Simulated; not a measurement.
# Nb2Br: one candidate of a structure search, part 2 of 2

Aim: relax a trial structure of Nb2Br and see where it ends.

DFT PBE, scalar-relativistic, plane waves, PAW. The steps go on from the part before.

## Step 4: Full relaxation

The end of the coarse run is made exact in the group found at a tolerance of 0.06 Å and reduced to its primitive cell.

Input file input.yaml:

```yaml
crystal:
  lattice:
    - [4.5015745343, 0.0, 0.0]
    - [0.0, 4.5015745343, 0.0]
    - [0.0, 0.0, 2.9568348556]
  atoms:
    - { symbol: Nb, position: [0.5, 0.0, 0.5] }
    - { symbol: Nb, position: [0.0, 0.5, 0.5] }
    - { symbol: Br, position: [0.0, 0.0, 0.0] }
basis:
  ecutwfc: 420
kpoints:
  mp_grid: { grid: [10, 10, 16] }
hamiltonian:
  xc: pbe
scf:
  occupations: { method: gaussian, width: 0.1 }
output:
  forces: true
  stress: true
  eigenvalues: true
  write_density: true
  write_potential: true
  elf: true
  volumetric_format: npy
relax:
  adjacent_minimum: "off"
  f_tol: 0.01
  max_steps: 80
  cell: { stress_tol: 0.05 }
```

Started as:

```bash
$ dft run input.yaml --threads 1 --pin off --max-ram 2048MiB --backend cpu --events-out ev --progress --plain --runs-dir out
```

Standard output, cut to the lines that bear on the results:

```text
Warning: RAYON_NUM_THREADS=1 ignored (pool sized by the plan → 1); use --threads N
[...]
Pseudopotentials: kind: paw
Pseudopotential: Nb, paw, valence charge 13, recommended cutoff 420 eV (normal), Nb.paw
Pseudopotential: Br, paw, valence charge 7, recommended cutoff 420 eV (normal), Br.paw
Functional definition: PBE
[...]
Crystal: 3 atoms, lattice volume = 59.918 Å³
Basis set: ecut = 420 eV, 1161 PW (Γ), exchange–correlation on 64×64×40 points (8 copies of the dense FFT grid, shifted against one another)
Bands: 21, of which v1, the nominal top of the filled ones, is band 17 counted from 1 (16 counted from 0)
Symmetry: 16 space group operations
Space group: P4/mmm (ITA 123), of the structure as read, at distance tolerance 3.9e-5 Å
k-points: 189 of 1600
[...]
SCF iter   1: F=—  HF=-11884.435489 eV  |F-HF|=—  |Δ(HF+E_count)|=         —  Δρ=7.38e-3  dr2=3.33e-2  ethr=1.77e-3  ⟨swp⟩=6.1  Hψ=19518  notcnv=0
[...]
  atom   2  Nb     0.00000000     0.00000000     0.00000000
  atom   3  Br     0.00000000     0.00000000     0.00000000
[...]
--- Stress (GPa, compression-positive) ---
       -0.018649       0.000000       0.000000
        0.000000      -0.018649       0.000000
        0.000000       0.000000      -0.033690
  P = ⅓ Tr σ = -0.0237 GPa (-0.237 kbar)
--- Band table (eV; the first three rows and the last of 189) ---
[... band rows left out ...]
[...]
--- Relaxed structure (4 steps of the walk, 3 accepted, 1 SCFs on fresh bases) ---
  F+E_penalty+E_count = -11884.43384274 eV   max|allowed force component| = 1.012e-29 eV/Å   (the final SCF, on the basis selected at the relaxed cell)
  cell:  # Å, volume = 59.9008 Å³
    - [4.475035663053847, -2.4925208515663157e-34, 0.0]
    - [-2.4925208515663157e-34, 4.475035663053847, 0.0]
    - [0.0, 0.0, 2.9911616561995085]
  atoms:
    - { symbol: Nb, position: [0.5, 1.9149503891023052e-38, 0.5] }
    - { symbol: Nb, position: [-1.653820790587893e-38, 0.5, 0.5] }
    - { symbol: Br, position: [4.352159975232159e-39, -1.740863990092862e-38, 0.0] }
```

It took 47 s on 1 thread of Intel Xeon Platinum 8559C (Emerald Rapids), shared host; peak memory 0.54 GiB.

Step by step:

```csv
step,energy from step 1 (eV/cell),largest force component (eV/Å),pressure (GPa),volume (Å³)
1,0.0000,0.0000,0.30,59.92
2,0.0019,0.0000,-0.69,60.09
3,-0.0062,0.0000,0.01,59.87
4,-0.0062,0.0000,-0.02,59.90
5,-0.0062,0.0000,-0.02,59.90
```

Step 1 is the start. Step 5 repeats the geometry before it on a plane-wave basis chosen anew for that cell, so its energy need not be comparable with the rows above. Step 2 was tried and not accepted.

|  | before | after | change |
| --- | --- | --- | --- |
| a (Å) | 4.502 | 4.475 | -0.6 % |
| b (Å) | 4.502 | 4.475 | -0.6 % |
| c (Å) | 2.957 | 2.991 | +1.2 % |
| volume (Å³/atom) | 19.97 | 19.97 | 0.0 % |
| shortest distance (Å) | 2.693 | 2.691 | -0.1 % |
| space group (0.01 Å) | P4/mmm | P4/mmm | same |

Forces and stress were held to the start's 16 operations: a distortion of lower symmetry was not tested.

Density in a lattice plane of the grid's cell (edges 4.48 and 2.99 Å, at 0.000 of the third edge), which holds Nb and Br.

Ten even steps from ' ' (0.08 e/Å³) to '@' (4.97 e/Å³):
```
    ..::....                          ....::..  
....::::....            ..            ....::::..
::::::....        ....::::::....        ....::::
........        ..::==++**++==::..        ......
              ..::==##%%@@%%##==::..            
              ..--**@@@@@@@@@@**--..            
              ..==##@@@@@@@@@@##==..            
              ..--**@@@@@@@@@@**--..            
              ..::==##%%@@%%##==::..            
........        ..::==++**++==::..        ......
::::::....        ....::::::....        ....::::
....::::....            ..            ....::::..
    ..::....                          ....::..  
    ..::....                          ....::..  
```
Columns run along the first of these edges and rows up along the second, over one cell in 24 and 14 even steps from the bottom left corner. Atoms in the plane (fractional): Nb at (0.50, 0.50), Br at (0.00, 0.00).

ELF in the same plane.

Ten even steps from ' ' (0.00) to '@' (0.83):
```
    ::##@@@@##==------======------==##@@@@##::  
::--**@@@@%%**--::::--======--::::--**%%@@@@**--
%%%%@@@@@@##==::..--++######++--..::==##@@@@@@%%
@@@@@@%%##==::..::++##%%@@%%##++::..::==##%%@@@@
##****++==::..::++##%%%%%%%%%%##++::..::==++****
------::::....==##%%##++==++##%%##==....::::----
............::==##@@##--..--##@@##==::..........
------::::....==##%%##++==++##%%##==....::::----
##****++==::..::++##%%%%%%%%%%##++::..::==++****
@@@@@@%%##==::..::++##%%@@%%##++::..::==##%%@@@@
%%%%@@@@@@##==::..--++######++--..::==##@@@@@@%%
::--**@@@@%%**--::::--======--::::--**%%@@@@**--
    ::##@@@@##==------======------==##@@@@##::  
    ..**@@@@##++==--==========--==++##@@@@**..  
```
Columns run along the first of these edges and rows up along the second, over one cell in 24 and 14 even steps from the bottom left corner. Atoms in the plane (fractional): Nb at (0.50, 0.50), Br at (0.00, 0.00).

Both are smooth fields of the valence electrons: close to the nuclei they are not physical.

Outside the cores ELF peaks at 0.85 in the shell around Br, 0.8 Å from Br.

## Step 5: Results

This closing draws on all 2 parts. Changes of volume or cell count from the first structure of part 1.

| quantity | value |
| --- | --- |
| symmetry at the end (tolerance 0.05 Å) | space group P4/mmm (No. 123) |
| conventional cell | a = 4.475 Å, b = 4.475 Å, c = 2.991 Å, α = 90.00°, β = 90.00°, γ = 90.00° |
| volume | 19.97 Å³/atom |
| energy over the elements | +1.11 eV/atom |
| gap on the mesh | none (metal) |

In words: The space group P4/mmm (No. 123) is kept, and the volume per atom shrinks by 15.3 % from the first guess. With a positive formation energy it can't be a ground state. No finished test with a distortion of lower symmetry is shown, so the end may be a saddle point. Spin polarisation is off in the runs that give these values; a magnetic solution could lie lower.
